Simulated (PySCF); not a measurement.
# C₈H₆N₂: runs on many settings, part 2 of 2

PySCF 2.14.0. Atoms count from 0. The steps go on from the part before.

### Step 5. Excited states and response: CAM-B3LYP/6-31G-J

Job settings and geometry (Å):

```
{"job": {"kind": "uv", "xc": "CAM-B3LYP", "basis": "6-31G-J", "nstates": 12, "ntriplets": 2, "tda": true, "scf": {"damp": 0.2, "guess": "atom"}}, "charge": 0, "multiplicity": 1}
C      2.899005    -1.004925     0.143324
N      1.795861    -1.017100     0.737475
C      0.684724    -0.306835     0.326422
C      0.740891     1.064980     0.064937
C     -0.410914     1.766724    -0.242905
C     -1.629453     1.118852    -0.314621
C     -1.690531    -0.252693    -0.056868
C     -2.933590    -0.924200    -0.132966
N     -3.943792    -1.461351    -0.201177
C     -0.543282    -0.963209     0.277607
H      3.719703    -1.554962     0.581009
H      3.089382    -0.493643    -0.804751
H      1.692351     1.573017     0.130232
H     -0.355399     2.827513    -0.437790
H     -2.530833     1.659196    -0.560737
H     -0.591722    -2.022418     0.479399
```

Method: TDA CAM-B3LYP/6-31G-J, vertical, gas phase, core orbitals frozen in the response.

The program printed:

```text
damping 0.20 in the first 6 cycles
final grid: 143880 points
cycle   1  E = -417.4001912347  dE =  3.758e+00  |g| = 1.009e+00  |ddm| = 4.778e+00
cycle   2  E = -417.4604250798  dE = -6.023e-02  |g| = 9.500e-01  |ddm| = 1.947e+00
cycle   3  E = -417.3742712657  dE =  8.615e-02  |g| = 1.151e+00  |ddm| = 1.814e+00
cycle   4  E = -417.2080866661  dE =  1.662e-01  |g| = 1.421e+00  |ddm| = 2.439e+00
cycle   5  E = -416.9814896232  dE =  2.266e-01  |g| = 1.763e+00  |ddm| = 2.888e+00
cycle   6  E = -415.5851097786  dE =  1.396e+00  |g| = 2.881e+00  |ddm| = 8.982e+00
cycle   7  E = -412.8971844931  dE =  2.688e+00  |g| = 4.288e+00  |ddm| = 1.099e+01
cycle   8  E = -417.5908491354  dE = -4.694e+00  |g| = 4.722e-01  |ddm| = 6.977e+00
cycle   9  E = -417.6135745792  dE = -2.273e-02  |g| = 3.706e-01  |ddm| = 8.684e-01
cycle  10  E = -417.6473632458  dE = -3.379e-02  |g| = 5.279e-02  |ddm| = 4.335e-01
cycle  11  E = -417.6478703889  dE = -5.071e-04  |g| = 2.777e-02  |ddm| = 6.857e-02
cycle  12  E = -417.6480390477  dE = -1.687e-04  |g| = 7.015e-03  |ddm| = 3.619e-02
cycle  13  E = -417.6480516506  dE = -1.260e-05  |g| = 2.055e-03  |ddm| = 1.137e-02
cycle  14  E = -417.6480529516  dE = -1.301e-06  |g| = 6.764e-04  |ddm| = 4.375e-03
cycle  15  E = -417.6480531638  dE = -2.122e-07  |g| = 1.726e-04  |ddm| = 1.551e-03
cycle  16  E = -417.6480531857  dE = -2.184e-08  |g| = 6.569e-05  |ddm| = 5.066e-04
cycle  17  E = -417.6480531892  dE = -3.530e-09  |g| = 4.161e-05  |ddm| = 2.048e-04
cycle  18  E = -417.6480531904  dE = -1.243e-09  |g| = 1.893e-05  |ddm| = 1.379e-04
cycle  19  E = -417.6480531906  dE = -1.911e-10  |g| = 2.399e-06  |ddm| = 5.913e-05
converged SCF energy = -417.6480531906

Static polarisability (au): isotropic 88.592, principal 36.961 89.443 139.373

Singlet excitations
state   eV       nm        f      main configurations
  1   4.3196    287.0   0.05896   H->L 0.41, H->L+1 0.30, H->L+2 0.10
  2   5.0467    245.7   0.02457   H->L+1 0.44, H->L 0.24, H-1->L 0.20
  3   6.1716    200.9   0.10955   H-1->L 0.40, H->L 0.21, H->L+2 0.16
  4   6.4137    193.3   0.03118   H-2->L 0.39, H-1->L+1 0.34, H->L+1 0.12
  5   6.6096    187.6   0.05776   H->L+2 0.36, H-2->L 0.29, H-2->L+1 0.16
  6   6.8655    180.6   1.14442   H-1->L 0.22, H->L+2 0.20, H-1->L+1 0.14
  7   7.0475    175.9   0.09846   H-2->L+1 0.37, H-1->L+1 0.20, H-1->L+2 0.18
  8   7.0825    175.1   0.00274   H-3->L 0.34, H-3->L+1 0.23, H-4->L 0.12
  9   7.5193    164.9   0.01194   H-1->L+3 0.59, H->L+3 0.14
 10   7.7655    159.7   0.09667   H-4->L 0.28, H-1->L+2 0.17, H-2->L+2 0.12
 11   7.9670    155.6   0.26457   H-1->L+2 0.42, H-2->L+2 0.15
 12   8.0620    153.8   0.12567   H-4->L+1 0.25, H-5->L+1 0.12, H-5->L 0.09

Triplet excitations (Tamm-Dancoff, eV): 3.3065 4.0022
```

Wall time 32 s (1 thread of Arm Neoverse V1, shared host); peak memory 1.1 GiB.

This run: HOMO -8.07 eV, LUMO -0.24 eV; lowest singlet 4.32 eV.

### Step 6. NMR shieldings: HCTH407/IGLO-II

Same as in step 5 but for these lines:

```diff
@@ -1,2 +1,2 @@
-{"job": {"kind": "uv", "xc": "CAM-B3LYP", "basis": "6-31G-J", "nstates": 12, "ntriplets": 2, "tda": true, "scf": {"damp": 0.2, "guess": "atom"}}, "charge": 0, "multiplicity": 1}
+{"job": {"kind": "nmr", "xc": "HCTH407", "basis": "IGLO-II", "pop": true}, "charge": 0, "multiplicity": 1}
 C      2.899005    -1.004925     0.143324
```

With the program's defaults for keys left out, this is: GIAO HCTH407/IGLO-II NMR shielding, non-relativistic, gas phase.

The program printed:

```text
coarse grid: 14536 points
cycle   1  E = -417.8854534815  dE =  1.514e+00  |g| = 5.921e-01  |ddm| = 3.885e+00
cycle   2  E = -417.6202500295  dE =  2.652e-01  |g| = 1.226e+00  |ddm| = 1.680e+00
cycle   3  E = -417.9392310106  dE = -3.190e-01  |g| = 3.888e-01  |ddm| = 1.133e+00
cycle   4  E = -417.9724646897  dE = -3.323e-02  |g| = 1.001e-01  |ddm| = 3.076e-01
cycle   5  E = -417.9741565363  dE = -1.692e-03  |g| = 6.062e-02  |ddm| = 1.152e-01
cycle   6  E = -417.9750287698  dE = -8.722e-04  |g| = 1.577e-02  |ddm| = 4.480e-02
cycle   7  E = -417.9750753196  dE = -4.655e-05  |g| = 6.315e-03  |ddm| = 1.694e-02
cycle   8  E = -417.9750837263  dE = -8.407e-06  |g| = 2.552e-03  |ddm| = 7.091e-03
final grid: 143880 points
cycle   9  E = -417.9471124463  dE = -2.651e-04  |g| = 7.509e-03  |ddm| = 5.167e-02
cycle  10  E = -417.9470265335  dE =  8.591e-05  |g| = 1.847e-02  |ddm| = 2.310e-02
cycle  11  E = -417.9471265657  dE = -1.000e-04  |g| = 2.921e-03  |ddm| = 1.695e-02
cycle  12  E = -417.9471281517  dE = -1.586e-06  |g| = 1.320e-03  |ddm| = 2.657e-03
cycle  13  E = -417.9471284676  dE = -3.159e-07  |g| = 5.992e-04  |ddm| = 1.191e-03
cycle  14  E = -417.9471285382  dE = -7.061e-08  |g| = 2.620e-04  |ddm| = 5.362e-04
cycle  15  E = -417.9471285537  dE = -1.544e-08  |g| = 6.615e-05  |ddm| = 1.975e-04
cycle  16  E = -417.9471285545  dE = -7.979e-10  |g| = 2.219e-05  |ddm| = 6.385e-05
converged SCF energy = -417.9471285545

GIAO shielding tensors (ppm)
atom      isotropic    diamagn.    paramagn.     s11        s22        s33       span
  0 C       38.585     254.766    -216.181    -33.401     20.705    128.451    161.852
  1 N     -124.511     325.864    -450.375   -428.894   -150.672    206.033    634.928
  2 C       34.598     257.968    -223.370    -40.996      6.112    138.678    179.673
  3 C       68.957     255.977    -187.020    -14.856     58.467    163.259    178.115
  4 C       56.967     252.921    -195.954    -44.316     42.684    172.534    216.850
  5 C       57.044     254.373    -197.329    -43.296     44.110    170.320    213.616
  6 C       73.634     255.569    -181.935    -19.649     73.578    166.973    186.622
  7 C       67.406     262.129    -194.724    -48.550    -33.474    284.241    332.792
  8 N      -28.842     341.046    -369.888   -168.109   -157.084    238.667    406.775
  9 C       59.063     255.969    -196.905    -28.985     43.051    163.124    192.109
 10 H       24.799      29.167      -4.368     23.361     25.258     25.778      2.417
 11 H       24.394      32.099      -7.705     21.727     24.427     27.028      5.301
 12 H       25.376      32.925      -7.548     22.148     25.684     28.298      6.150
 13 H       24.648      30.201      -5.553     21.705     24.921     27.319      5.614
 14 H       24.616      29.339      -4.722     21.686     23.988     28.175      6.489
 15 H       24.644      32.506      -7.862     21.481     23.465     28.986      7.505
```

It took 59 s on 1 thread of Arm Neoverse V1, shared host; peak memory 1.1 GiB.

In short: δ C2 151.2, C0 147.2, C4 128.8, C5 128.7, H11 7.68, H14 7.45 ppm.

### Step 7. Side by side: electronic excitations

Excitations and ground-state properties, with basis size and wall time:

```tsv
run	lowest singlet (eV)	brightest (eV)	f	gap (eV)	α (Å³)	μ (D)	functions	time
CAM-B3LYP/def2-SVPD	4.28	4.28	0.057	7.74	15.79	5.78	248	62 s
CAM-B3LYP/6-31G-J	4.32	6.87	1.144	7.83	13.13	5.49	144	32 s
```

### Step 8. Comparing the runs: NMR shifts

Shifts (ppm) of some atoms, chosen among heavy atoms and hydrogens apart, with basis size and wall time:

```tsv
run	C2	C0	C4	C3	C6	H15	H10	functions	time
PBE0/pcseg-1	159.0	154.9	135.9	124.1	121.9	7.72	7.58	170	37 s
HCTH407/IGLO-II	151.2	147.2	128.8	116.8	112.1	7.43	7.27	256	59 s
```

### Step 9. Results

The summary covers parts 1 to 2.

| quantity | value |
| --- | --- |
| lowest singlet (CAM-B3LYP/def2-SVPD) | 4.28 eV (289 nm), f = 0.057 |
| lowest triplet | 3.38 eV |
| potential on the surface of density 0.002 e/bohr³, 1st and 99th percentile | -1.84 V and 1.31 V |
| 13C shifts against TMS (PBE0/pcseg-1) | 159.0, 154.9, 135.9, 135.2, 133.5, 124.1, 121.9, 119.2 ppm |
| 1H shifts against TMS (PBE0/pcseg-1) | 7.76, 7.72, 7.71, 7.64, 7.58, 6.90 ppm |
| 15N shifts against NH3 (PBE0/pcseg-1) | 391.7, 294.5 ppm |
| largest coupling of the table (PBE0/pcSseg-1) | 1J(C,H) C0–H10, 178.0 Hz |
| range of the lowest singlet | 4.28 to 4.32 eV |
| range of the shift of C6 | 112.1 to 121.9 ppm |

**Reading.** Single values in the summary come from the first sound run of each kind (CAM-B3LYP/def2-SVPD; PBE0/pcseg-1; PBE0/pcSseg-1), which need not be the best level. The lowest triplet lies 0.91 eV below the lowest singlet (triplets in Tamm-Dancoff, singlets in full TDDFT). At CAM-B3LYP/def2-SVPD, counted by nearest atom on the grid, the HOMO lies on N1 26 %; C2, C5 about 16 % each, the LUMO on C0, C3, C5 about 13 % each; C2, C6 about 10 % each. At PBE0/pcseg-1: The largest span, 670 ppm, is at N1, where the paramagnetic term is -450 ppm. NICS(1)zz of -26 ppm above the planar ring from C2 marks a diatropic (aromatic) ring current. Of the pairs tabulated at PBE0/pcSseg-1, C0–H10 couples most strongly (178.0 Hz; Fermi contact 177.5 Hz). Couplings across rotatable bonds belong to this one conformer; where others are populated, the observed values are averages. The lowest singlet runs from 4.28 eV (CAM-B3LYP/def2-SVPD) to 4.32 eV (CAM-B3LYP/6-31G-J), while the orbital gap spans 7.74 to 7.83 eV. Some runs use the Tamm-Dancoff approximation and others full TDDFT, which shifts states apart from functional and basis. The lowest state need not be the same one in every run. The runs solved for a few states only, so the brightest column depends on that window. Across the 2 runs the shift of C6 moves most, between 112.1 (HCTH407/IGLO-II) and 121.9 ppm (PBE0/pcseg-1). Most of that comes from the computed reference, not from the atom's own shielding. Couplings from bases without tight functions are rough.
